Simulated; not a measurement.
**TiMn2: from a guess to a relaxed structure**

The task: take a trial cell of TiMn2 to zero force and stress.

Computed with an electronic-structure code (DFT PBE, scalar-relativistic, plane waves, PAW, unless a step's input says otherwise).

## 1. Starting point

It takes space group I4_1/amd (No. 141, tetragonal). The conventional cell has a = 6.984 Å, b = 6.984 Å, c = 3.913 Å, α = 90.00°, β = 90.00°, γ = 90.00°. Around Ti (site symmetry -4m2) lie 4 Mn at 1.81 Å. Around Mn (site symmetry 2/m) lie 2 Ti at 1.81 Å.

As a file:

```cif
data_structure
_symmetry_space_group_name_H-M 'I4_1/amd:1'
_symmetry_Int_Tables_number 141
_cell_length_a 6.9837
_cell_length_b 6.9837
_cell_length_c 3.9130
_cell_angle_alpha 90.000
_cell_angle_beta 90.000
_cell_angle_gamma 90.000
_cell_volume 190.85
loop_
_atom_site_label
_atom_site_type_symbol
_atom_site_symmetry_multiplicity
_atom_site_Wyckoff_symbol
_atom_site_fract_x
_atom_site_fract_y
_atom_site_fract_z
_atom_site_occupancy
Ti1 Ti 4 a 0.00000 0.50000 0.25000 1
Mn1 Mn 8 c 0.00000 0.75000 0.12500 1
```

The cell is invented: random cell by space group and Wyckoff sites (I4_1/amd, No. 141). The dimensions are guesses.

## 2. Probe: one point on a coarse mesh

input.yaml

```yaml
crystal:
  lattice:
    - [-3.49183295, 3.49183295, 1.95652069]
    - [3.49183295, -3.49183295, 1.95652069]
    - [3.49183295, 3.49183295, -1.95652069]
  atoms:
    - { symbol: Ti, position: [0.75, 0.25, 0.5] }
    - { symbol: Ti, position: [0.0, 0.0, 0.0] }
    - { symbol: Mn, position: [0.875, 0.125, 0.75], spin: 4.0 }
    - { symbol: Mn, position: [0.375, 0.125, 0.25], spin: 4.0 }
    - { symbol: Mn, position: [0.875, 0.625, 0.75], spin: 4.0 }
    - { symbol: Mn, position: [0.875, 0.125, 0.25], spin: 4.0 }
basis:
  ecutwfc: 420
kpoints:
  mp_grid: { grid: [6, 6, 6] }
hamiltonian:
  xc: pbe
scf:
  occupations: { method: gaussian, width: 0.1 }
  lower_state_search: "off"
output:
  forces: true
  stress: true
  eigenvalues: true
  populations: true
magnetization:
  spin_polarized: true
```

The run is started by

```bash
$ dft run input.yaml --threads 4 --pin off --max-ram 8192MiB --backend cpu --events-out ev --progress --plain --runs-dir out
```

The log of the run, cut to the lines that bear on the results:

```text
[...]
SCF converged after 14 iterations
Magnetization: 7.6246 μB (45.8123 up, 38.1877 down)
Absolute magnetization: 9.1092 μB (∫|ρ↑−ρ↓|, with the PAW one-centre terms)
Spin contamination: 0.3143 ħ² per cell (⟨S²⟩ above its minimum at these occupations)
Per-site moments (μB) at R_I (Å): [(-0.2229383751134385, 0.7479197954119925), (-0.22293837511343842, 0.7479197954119924), (1.6995475682252472, 0.7479197954119924), (1.6995475682252483, 0.7479197954119925), (1.6995475682252477, 0.7479197954119925), (1.699547568225248, 0.7479197954119925)]
Free energy (F): -20573.490493 eV
[...]
E sigma→0 (E₀):  -20573.474526 eV
Entropy (-TS):   -0.031935 eV (-5.322 meV/atom)
[...]
  atom   4  Mn     0.00000000     0.00000000     0.00000000
  atom   5  Mn     0.00000000     0.00000000     0.00000000
  atom   6  Mn     0.00000000     0.00000000    -0.00000000
[...]
--- Stress (GPa, compression-positive) ---
       84.349228       0.000000       0.000000
        0.000000      84.349228       0.000000
        0.000000       0.000000      -3.965306
  P = ⅓ Tr σ = 54.9110 GPa (549.110 kbar)
--- Band table (eV; the first three rows and the last of 60) ---
[...]
--- Löwdin populations: 6 sites ---
  site symbol       q [e]    m [muB]
     0     Ti     11.8089    -0.4333
     1     Ti     11.8089    -0.4333
     2     Mn     14.9499     2.1395
     3     Mn     14.9499     2.1395
     4     Mn     14.9499     2.1395
     5     Mn     14.9499     2.1395
  spilling = 0.006936 (of n_electrons = 84.000000)
```

Wall time 13 s (4 threads of Intel Xeon Platinum 8259CL at 2.50GHz (Skylake/Cascade Lake), shared host); peak memory 0.66 GiB.

Site by site:

| atom | moment in the atom's sphere (μB) | Löwdin electrons |
| --- | --- | --- |
| Ti1 | -0.22 | 11.81 |
| Ti2 | -0.22 | 11.81 |
| Mn3 | 1.70 | 14.95 |
| Mn4 | 1.70 | 14.95 |
| Mn5 | 1.70 | 14.95 |
| Mn6 | 1.70 | 14.95 |

The Löwdin counts miss 0.58 of the 84 electrons, which the atomic orbitals do not span, so they are no charges.

From the probe: pressure 54.9 GPa, largest force 0.00 eV/Å, gap on this mesh none (metal). A cheap, loose relaxation comes first.

## 3. Coarse relaxation

Edit input.yaml of step 2 so:

```diff
@@ -28 +28,6 @@
   spin_polarized: true
+relax:
+  adjacent_minimum: "off"
+  f_tol: 0.04
+  max_steps: 70
+  cell: { stress_tol: 0.4 }
```

The run is started by

```bash
$ dft run input.yaml --threads 4 --pin off --max-ram 8192MiB --backend cpu --events-out ev --progress --plain --runs-dir out
```

The log of the run:

```text
Warning: RAYON_NUM_THREADS=4 ignored (pool sized by the plan → 4); use --threads N
Engine: dft, x86_64-unknown-linux-gnu
Pseudopotentials: kind: paw
Pseudopotential: Ti, paw, valence charge 12, recommended cutoff 420 eV (normal), Ti.paw
Pseudopotential: Mn, paw, valence charge 15, recommended cutoff 420 eV (normal), Mn.paw
Functional definition: PBE
  parameter kappa = 0.804
  parameter beta = 0.06672455060314922
  exchange = pbe_x(kappa = kappa, mu = beta*pi^2/3)
  correlation = pbe_c(beta = beta)
Crystal: 6 atoms, lattice volume = 95.423 Å³
Basis set: ecut = 420 eV, 1875 PW (Γ), exchange–correlation on 72×72×72 points (8 copies of the dense FFT grid, shifted against one another)
Bands: 60, of which v1, the nominal top of the filled ones, is band 42 counted from 1 (41 counted from 0)
Symmetry: 16 space group operations
Space group: I41/amd (ITA 141), of the structure as read, at distance tolerance 4.6e-5 Å
Magnetic group: BNS 141.551 (UNI 1211), of the structure as read, at distance tolerance 4.6e-5 Å
k-points: 30 of 216
Non-local potential: Ti, projectors of the file, l = 0: 3, l = 1: 2, l = 2: 3, l = 3: 1
Non-local potential: Mn, projectors of the file, l = 0: 3, l = 1: 2, l = 2: 3, l = 3: 1
PAW form: soft (Blöchl's): semilocal exchange-correlation on the pseudo side does not see the compensation charge
PAW one-centre angular grid: Ti, 590 points (default); XC on 64 Gauss nodes
PAW one-centre angular grid: Mn, 590 points (default); XC on 64 Gauss nodes
Initial density: superposition of atomic densities (chi_scale 0.1, normalization cell)
Starting moments: Σ|m| = 16 μB on 4 of 6 sites
Initial wavefunctions: pseudopotential atomic-orbital guess
Functional: x = pbe(κ = 0.804, μ = 0.2195149727645171), c = pbe(β = 0.06672455060314922)
SCF iter   1: F=—  HF=-20578.968734 eV  |F-HF|=—  |Δ(HF+E_count)|=         —  Δρ=1.50e-1 (↑6.75e-2 ↓1.50e-1)  dr2=3.16e1  dr2_m=7.52e0  M=9.128 μB ∫|m|=11.621 μB  β_m=0.30  ethr=3.10e-3  ⟨swp⟩=5.1  Hψ=13513  notcnv=0
preconditioner: auto → Kerker (q_TF=auto, 2.671 Å⁻¹)  [metal: Δε(μ)=0.010 eV  Ē_g=6.258 eV  σ=0.100 eV  W_gap=0.06  n_scr=36 (ndim 8)  ℏωp=22.8 eV  f_vac=0.000  D(μ)=5.76/eV (n_scr^D=54)]
spin=Collinear: Kerker preconditioning applied to the charge; magnetization (m = ρ↑ − ρ↓) channel mixes plain (no charge-response kernel on spin).
SCF iter   2: F=—  HF=-20575.304737 eV  |F-HF|=—  |Δ(HF+E_count)|=    3.66e0  Δρ=1.26e-1 (↑6.27e-2 ↓1.26e-1)  dr2=1.26e1  dr2_m=7.01e0  M=8.886 μB ∫|m|=11.457 μB  β_m=0.30  ethr=3.10e-3  ⟨swp⟩=3.0  Hψ=6835  notcnv=0  defer=415
SCF iter   3: F=—  HF=-20572.896259 eV  |F-HF|=—  |Δ(HF+E_count)|=    2.41e0  Δρ=9.36e-2 (↑9.36e-2 ↓7.87e-2)  dr2=3.05e0  dr2_m=6.07e0  M=9.376 μB ∫|m|=11.729 μB  β_m=0.30  ethr=3.10e-3  ⟨swp⟩=3.6  Hψ=6501  notcnv=0  defer=432
SCF iter   4: F=—  HF=-20572.806935 eV  |F-HF|=—  |Δ(HF+E_count)|=   8.93e-2  Δρ=6.73e-2 (↑6.73e-2 ↓6.36e-2)  dr2=8.13e-1  dr2_m=3.58e0  M=9.191 μB ∫|m|=11.259 μB  β_m=0.30  ethr=3.10e-3  ⟨swp⟩=2.2  Hψ=4779  notcnv=0  defer=450
Mixer restart at iter 4: flushing history
spin-set hold released at iteration 4 (the charge has settled, or the pull on large starting moments outlasts its swing): the magnetisation degrees of freedom join the quasi-Newton model from the next iteration; the mixer history was flushed
SCF iter   5: F=—  HF=-20573.050408 eV  |F-HF|=—  |Δ(HF+E_count)|=   2.43e-1  Δρ=5.15e-2 (↑5.09e-2 ↓5.15e-2)  dr2=6.03e-1  dr2_m=2.20e0  M=8.946 μB ∫|m|=10.943 μB  β_m=0.62  ethr=9.68e-4  ⟨swp⟩=2.0  Hψ=3778  notcnv=0  defer=454
SCF iter   6: F=—  HF=-20573.506416 eV  |F-HF|=—  |Δ(HF+E_count)|=   4.56e-1  Δρ=2.24e-2 (↑2.24e-2 ↓4.31e-3)  dr2=3.91e-1  dr2_m=1.02e-1  M=7.877 μB ∫|m|=9.628 μB  β_m=0.57  ethr=7.18e-4  ⟨swp⟩=2.9  Hψ=5240  notcnv=0  defer=454
SCF iter   7: F=—  HF=-20573.489533 eV  |F-HF|=—  |Δ(HF+E_count)|=   1.69e-2  Δρ=9.62e-3 (↑2.65e-3 ↓9.62e-3)  dr2=9.98e-2  dr2_m=2.26e-2  M=7.680 μB ∫|m|=9.334 μB  β_m=0.55  ethr=4.66e-4  ⟨swp⟩=2.8  Hψ=5809  notcnv=0  defer=470
SCF iter   8: F=—  HF=-20573.486527 eV  |F-HF|=—  |Δ(HF+E_count)|=   3.01e-3  Δρ=2.77e-3 (↑2.77e-3 ↓2.35e-3)  dr2=5.31e-3  dr2_m=3.88e-3  M=7.629 μB ∫|m|=9.204 μB  β_m=0.77  ethr=1.19e-4  ⟨swp⟩=2.0  Hψ=4760  notcnv=0  defer=470
SCF iter   9: F=—  HF=-20573.490401 eV  |F-HF|=—  |Δ(HF+E_count)|=   3.87e-3  Δρ=8.35e-4 (↑5.62e-4 ↓8.35e-4)  dr2=1.45e-3  dr2_m=9.68e-5  M=7.624 μB ∫|m|=9.119 μB  β_m=0.89  ethr=6.32e-6  ⟨swp⟩=2.4  Hψ=5202  notcnv=0  defer=470
SCF iter  10: F=—  HF=-20573.490518 eV  |F-HF|=—  |Δ(HF+E_count)|=   1.17e-4  Δρ=2.76e-4 (↑2.76e-4 ↓2.76e-4)  dr2=2.61e-4  dr2_m=6.23e-6  M=7.624 μB ∫|m|=9.106 μB  β_m=0.89  ethr=1.72e-6  ⟨swp⟩=1.5  Hψ=3565  notcnv=0  defer=470
SCF iter  11: F=—  HF=-20573.490500 eV  |F-HF|=—  |Δ(HF+E_count)|=   1.77e-5  Δρ=5.85e-5 (↑3.68e-5 ↓5.85e-5)  dr2=6.41e-6  dr2_m=4.35e-7  M=7.624 μB ∫|m|=9.103 μB  β_m=0.95  ethr=3.11e-7  ⟨swp⟩=2.0  Hψ=4196  notcnv=0  defer=470
SCF iter  12: F=—  HF=-20573.490494 eV  |F-HF|=—  |Δ(HF+E_count)|=   6.35e-6  Δρ=3.28e-5 (↑2.13e-5 ↓3.28e-5)  dr2=2.24e-6  dr2_m=4.03e-8  M=7.625 μB ∫|m|=9.103 μB  β_m=0.97  ethr=7.64e-9  ⟨swp⟩=2.0  Hψ=4219  notcnv=0  defer=469
SCF iter  13: F=—  HF=-20573.490494 eV  |F-HF|=—  |Δ(HF+E_count)|=   1.50e-7  Δρ=1.58e-5 (↑1.58e-5 ↓1.10e-5)  dr2=6.34e-7  dr2_m=6.75e-9  M=7.625 μB ∫|m|=9.103 μB  β_m=0.99  ethr=2.66e-9  ⟨swp⟩=2.0  Hψ=4495  notcnv=0  defer=469
SCF iter  14: F=-20573.490493 eV  HF=-20573.490493 eV  |F-HF|=1.56e-8  |Δ(HF+E_count)|=   5.91e-8  Δρ=2.88e-6 (↑2.88e-6 ↓1.97e-6)  dr2=2.19e-8  dr2_m=5.12e-10  M=7.625 μB ∫|m|=9.103 μB  ethr=1.19e-10  ⟨swp⟩=10.3  Hψ=16606  notcnv=0
SCF 1 converged in 14 iterations: F = -20573.490493 eV  dr2 = 2.19e-8
relax step   1: F+E_penalty+E_count = -20573.49049346 eV  Δ(F+E_penalty+E_count) = +0.000e0 eV  max|allowed force component| = 3.151e-19 eV/Å  Δτ_max = 0.0000 Å  P = +54.911 GPa  Ω = 95.423 Å³  (14 SCF iters, dr2 threshold 1.00e-7 eV, accepted)
[... from here on, the SCF cycles and remarks between the steps are left out ...]
relax step   2: F+E_penalty+E_count = -20577.63675757 eV  Δ(F+E_penalty+E_count) = -4.146e0 eV  max|allowed force component| = 3.614e-18 eV/Å  Δτ_max = 0.0000 Å  P = +34.247 GPa  Ω = 103.649 Å³  energy of the carried Pulay correction = -7.856e-3 eV  (11 SCF iters, dr2 threshold 6.00e-7 eV, accepted)
relax step   3: F+E_penalty+E_count = -20580.57252284 eV  Δ(F+E_penalty+E_count) = -2.936e0 eV  max|allowed force component| = 5.421e-19 eV/Å  Δτ_max = 0.0000 Å  P = +18.742 GPa  Ω = 110.693 Å³  energy of the carried Pulay correction = -1.451e-2 eV  (9 SCF iters, dr2 threshold 6.00e-7 eV, accepted)
relax step   4: F+E_penalty+E_count = -20582.71537038 eV  Δ(F+E_penalty+E_count) = -2.143e0 eV  max|allowed force component| = 1.388e-17 eV/Å  Δτ_max = 0.0000 Å  P = +8.378 GPa  Ω = 113.899 Å³  energy of the carried Pulay correction = -1.840e-2 eV  (11 SCF iters, dr2 threshold 6.00e-7 eV, accepted)
relax step   5: F+E_penalty+E_count = -20584.01770925 eV  Δ(F+E_penalty+E_count) = -1.302e0 eV  max|allowed force component| = 2.399e-18 eV/Å  Δτ_max = 0.0000 Å  P = +3.236 GPa  Ω = 113.175 Å³  energy of the carried Pulay correction = -1.908e-2 eV  (11 SCF iters, dr2 threshold 6.00e-7 eV, accepted)
relax step   6: F+E_penalty+E_count = -20585.03286338 eV  Δ(F+E_penalty+E_count) = -1.015e0 eV  max|allowed force component| = 1.735e-18 eV/Å  Δτ_max = 0.0000 Å  P = +0.551 GPa  Ω = 110.284 Å³  energy of the carried Pulay correction = -1.795e-2 eV  (9 SCF iters, dr2 threshold 6.00e-7 eV, accepted)
relax step   7: F+E_penalty+E_count = -20585.84705439 eV  Δ(F+E_penalty+E_count) = -8.142e-1 eV  max|allowed force component| = 1.041e-28 eV/Å  Δτ_max = 0.0000 Å  P = +0.046 GPa  Ω = 106.120 Å³  energy of the carried Pulay correction = -1.563e-2 eV  (10 SCF iters, dr2 threshold 6.00e-7 eV, accepted)
relax step   8: F+E_penalty+E_count = -20586.41032719 eV  Δ(F+E_penalty+E_count) = -5.633e-1 eV  max|allowed force component| = 2.891e-19 eV/Å  Δτ_max = 0.0000 Å  P = +0.936 GPa  Ω = 101.572 Å³  energy of the carried Pulay correction = -1.281e-2 eV  (9 SCF iters, dr2 threshold 6.00e-7 eV, accepted)
relax step   9: F+E_penalty+E_count = -20586.54270641 eV  Δ(F+E_penalty+E_count) = -1.324e-1 eV  max|allowed force component| = 4.915e-18 eV/Å  Δτ_max = 0.0000 Å  P = -2.497 GPa  Ω = 100.941 Å³  energy of the carried Pulay correction = -1.332e-2 eV  (10 SCF iters, dr2 threshold 6.00e-7 eV, accepted)
relax step  10: F+E_penalty+E_count = -20586.57445891 eV  Δ(F+E_penalty+E_count) = -3.175e-2 eV  max|allowed force component| = 9.035e-20 eV/Å  Δτ_max = 0.0000 Å  P = +0.081 GPa  Ω = 99.805 Å³  energy of the carried Pulay correction = -1.205e-2 eV  (8 SCF iters, dr2 threshold 6.00e-7 eV, accepted)
relax step  11: F+E_penalty+E_count = -20587.26082116 eV  Δ(F+E_penalty+E_count) = -6.864e-1 eV  max|allowed force component| = 1.735e-18 eV/Å  Δτ_max = 0.0000 Å  P = +8.930 GPa  Ω = 99.805 Å³  stress off target by 1.33e1 GPa  SCF on the basis re-selected at this cell (its energy is not comparable with the rows above)  (10 SCF iters)
relax step  12: F+E_penalty+E_count = -20587.64553319 eV  Δ(F+E_penalty+E_count) = -3.847e-1 eV  max|allowed force component| = 1.446e-18 eV/Å  Δτ_max = 0.0000 Å  P = +5.757 GPa  Ω = 104.709 Å³  energy of the carried Pulay correction = -1.891e-3 eV  (10 SCF iters, dr2 threshold 6.00e-7 eV, accepted)
relax step  13: F+E_penalty+E_count = -20587.88954257 eV  Δ(F+E_penalty+E_count) = -2.440e-1 eV  max|allowed force component| = 1.807e-19 eV/Å  Δτ_max = 0.0000 Å  P = +1.113 GPa  Ω = 113.616 Å³  energy of the carried Pulay correction = -7.528e-3 eV  (13 SCF iters, dr2 threshold 6.00e-7 eV, accepted)
relax step  14: F+E_penalty+E_count = -20587.91085490 eV  Δ(F+E_penalty+E_count) = -2.131e-2 eV  max|allowed force component| = 1.229e-18 eV/Å  Δτ_max = 0.0000 Å  P = +0.662 GPa  Ω = 115.485 Å³  energy of the carried Pulay correction = -8.691e-3 eV  (8 SCF iters, dr2 threshold 6.00e-7 eV, accepted)
relax step  15: F+E_penalty+E_count = -20587.91511307 eV  Δ(F+E_penalty+E_count) = -4.258e-3 eV  max|allowed force component| = 1.735e-18 eV/Å  Δτ_max = 0.0000 Å  P = -0.166 GPa  Ω = 117.173 Å³  energy of the carried Pulay correction = -9.706e-3 eV  (8 SCF iters, dr2 threshold 6.00e-7 eV, accepted)
relax step  16: F+E_penalty+E_count = -20587.92940446 eV  Δ(F+E_penalty+E_count) = -1.429e-2 eV  max|allowed force component| = 2.385e-18 eV/Å  Δτ_max = 0.0000 Å  P = +0.049 GPa  Ω = 117.173 Å³  stress off target by 2.23e-1 GPa  SCF on the basis re-selected at this cell (its energy is not comparable with the rows above)  (8 SCF iters)
basis re-selected at this cell: Δ(F+E_penalty+E_count) = -1.429e-2 eV, ΔP = +0.215 GPa vs the last step (what re-selecting the basis moved, of the pressure what is left beyond the Pulay correction that the steps carried, after the strain that the cell walked since its last selection, with what the two solves' SCF thresholds leave and, on support functions, any second-order correction that the steps lacked; it is no measure of the basis error at this ecutwfc). The dense FFT grid was sized anew with the basis: this SCF ran on 48×48×48 points, the steps before it on 45×45×45, so part of this shift can come from that change (see relax.cell in the input reference). This SCF's stress stands 2.23e-1 GPa from its target on what of the cell is left free (relax.cell.stress_tol is 4.00e-1 GPa) and its largest allowed force component is 2.39e-18 eV/Å (relax.f_tol is 4.00e-2 eV/Å): within both. The SCF that opened basis_selection 3 on the relax_step rows held site moments apart from the step before it or from the last such SCF, and the relaxation stands in the state that it held: that need not be the state that the run set out in. Its row bears moments_apart
SCF converged after 8 iterations
Magnetization: 11.2640 μB (47.6320 up, 36.3680 down)
Absolute magnetization: 16.3377 μB (∫|ρ↑−ρ↓|, with the PAW one-centre terms)
Spin contamination: 1.6855 ħ² per cell (⟨S²⟩ above its minimum at these occupations)
Per-site moments (μB) at R_I (Å): [(-0.8656783610942159, 0.976787080807615), (-0.8656783610942155, 0.9767870808076144), (3.1279499808216817, 0.9767870808076144), (3.1279499808216844, 0.976787080807615), (3.127949980821682, 0.976787080807615), (3.127949980821683, 0.976787080807615)]
Free energy (F): -20587.929404 eV
Harris-Foulkes:  -20587.929404 eV  (|F-HF|=1.43e-9)
Internal energy: -20587.899199 eV  (E = F + TS)
E sigma→0 (E₀):  -20587.914302 eV
Entropy (-TS):   -0.030205 eV (-5.034 meV/atom)
Fermi energy:    10.368819 eV
--- Per-component energies (eV) ---
  E_band       = -1589.167172
  E_kinetic    = 1762.651894
  E_local      = -11796.532175  (includes V_loc(G=0)·N_el)
  E_nonlocal   = 1013.968840
  E_hartree    = 4908.812446
  E_xc         = -641.728462
  E_vxc        = -815.116555  (∫ρ·V_xc dr)
  E_paw        = -7316.972708  (= ΣΔE_a)
  E_vpaw       = -1571.767985  (= ΣTr[D̂ρ^β])
  E_aug_tail   = 0.000204  (compensation charges beyond the density's cutoff)
  E_ewald      = -8518.099238
  E_smearing   = -0.030205  (= −TS)
  E_closure    = 0.000000  (closes the sum)
  Σ components = -20587.929404   (vs F -20587.929404, Δ=0.00e0)
--- Forces (eV/Å), atoms counted from 1 ---
  atom   1  Ti    -0.00000000     0.00000000     0.00000000
  atom   2  Ti     0.00000000     0.00000000    -0.00000000
  atom   3  Mn     0.00000000    -0.00000000     0.00000000
  atom   4  Mn     0.00000000     0.00000000    -0.00000000
  atom   5  Mn    -0.00000000     0.00000000    -0.00000000
  atom   6  Mn    -0.00000000     0.00000000    -0.00000000
  max |Σ_I F_I| component: 1.30e-18 eV/Å
--- Stress (GPa, compression-positive) ---
        0.184915       0.000000       0.000000
        0.000000       0.184915      -0.000000
        0.000000       0.000000      -0.222626
  P = ⅓ Tr σ = 0.0491 GPa (0.491 kbar)
--- Band table (eV; the first three rows and the last of 60) ---
  k-point 0 ↑: bands = ["-70.2102", "-70.2092", "-70.2092", "-70.2083", "-45.4223", "-45.4092", "-39.2022", "-39.1953", "-39.1953", "-39.1881", "-38.8532", "-38.8532", "-38.8439", "-38.8387", "-38.7779", "-38.7779", "-38.7737", "-38.7721", "-21.7649", "-21.7649", "-21.7215", "-21.7215", "-21.3524", "-21.3497", "4.3785", "6.4718", "6.4718", "6.9132", "6.9563", "7.4672", "7.5221", "7.5763", "7.7172", "7.7172", "8.1742", "8.3515", "8.3515", "8.3851", "8.8906", "8.9726", "9.1450", "9.1450", "9.1810", "9.1940", "9.1940", "9.2121", "9.2422", "9.8635", "9.8635", "10.5521", "10.9031", "10.9323", "11.2190", "11.2190", "11.3238", "13.3742", "13.5790", "13.7122", "13.7122", "14.1395"]
[... 3 lines left out ...]
--- Relaxed structure (14 steps of the walk, 14 accepted, 2 SCFs on fresh bases) ---
  F+E_penalty+E_count = -20587.92940446 eV   max|allowed force component| = 2.385e-18 eV/Å   (the final SCF, on the basis selected at the relaxed cell)
  cell:  # Å, volume = 117.1732 Å³
    - [-4.688845969361078, 4.688845969361078, 1.3324055952706306]
    - [4.688845969361078, -4.688845969361078, 1.3324055952706306]
    - [4.688845969361078, 4.688845969361078, -1.3324055952706306]
  atoms:
    - { symbol: Ti, position: [0.75, 0.24999999999999997, 0.4999999999999999] }
    - { symbol: Ti, position: [9.360451037401619e-36, 2.687266789967128e-34, 2.2274865756452956e-34] }
    - { symbol: Mn, position: [0.8750000000000001, 0.12499999999999999, 0.7500000000000001] }
    - { symbol: Mn, position: [0.375, 0.12499999999999999, 0.24999999999999994] }
    - { symbol: Mn, position: [0.8750000000000002, 0.625, 0.7500000000000001] }
    - { symbol: Mn, position: [0.875, 0.125, 0.2499999999999999] }
--- Löwdin populations: 6 sites ---
  site symbol       q [e]    m [muB]
     0     Ti     12.0464    -1.4111
     1     Ti     12.0464    -1.4111
     2     Mn     14.7427     3.5596
     3     Mn     14.7427     3.5596
     4     Mn     14.7427     3.5596
     5     Mn     14.7427     3.5596
  spilling = 0.011144 (of n_electrons = 84.000000)
```

Run time: 2.1 min. Hardware: 4 threads of Intel Xeon Platinum 8259CL at 2.50GHz (Skylake/Cascade Lake), shared host; peak memory 0.83 GiB.

The steps of the relaxation:

```
step  E - E(step 1) (eV/cell)  largest force component (eV/Å)  pressure (GPa)  volume (Å³)
   1                   0.0000                          0.0000           54.91        95.42
   2                  -4.1463                          0.0000           34.25       103.65
   3                  -7.0820                          0.0000           18.74       110.69
   4                  -9.2249                          0.0000            8.38       113.90
   5                 -10.5272                          0.0000            3.24       113.17
   6                 -11.5424                          0.0000            0.55       110.28
   7                 -12.3566                          0.0000            0.05       106.12
   8                 -12.9198                          0.0000            0.94       101.57
   9                 -13.0522                          0.0000           -2.50       100.94
  10                 -13.0840                          0.0000            0.08        99.81
  11                 -13.7703                          0.0000            8.93        99.81
  12                 -14.1550                          0.0000            5.76       104.71
  13                 -14.3990                          0.0000            1.11       113.62
  14                 -14.4204                          0.0000            0.66       115.48
  15                 -14.4246                          0.0000           -0.17       117.17
  16                 -14.4389                          0.0000            0.05       117.17
```

Step 1 is the start. Steps 11, 16 each repeat the geometry before them on a plane-wave basis chosen anew, so the energy can jump there without any move.

Lengths and angles in the start's conventional setting:

|  | before | after | change |
| --- | --- | --- | --- |
| a (Å) | 6.984 | 9.378 | +34.3 % |
| b (Å) | 6.984 | 9.378 | +34.3 % |
| c (Å) | 3.913 | 2.665 | -31.9 % |
| volume (Å³/atom) | 15.90 | 19.53 | +22.8 % |
| shortest distance (Å) | 1.813 | 2.368 | +30.6 % |
| space group (0.01 Å) | I4_1/amd | I4_1/amd | same |

Forces and stress were held to the start's 16 operations: a distortion of lower symmetry was not tested.

Site by site:

| atom | moment in the atom's sphere (μB) | Löwdin electrons |
| --- | --- | --- |
| Ti1 | -0.87 | 12.05 |
| Ti2 | -0.87 | 12.05 |
| Mn3 | 3.13 | 14.74 |
| Mn4 | 3.13 | 14.74 |
| Mn5 | 3.13 | 14.74 |
| Mn6 | 3.13 | 14.74 |

The Löwdin counts miss 0.94 of the 84 electrons, which the atomic orbitals do not span, so they are no charges.

(Continued in part 2 of 3.)
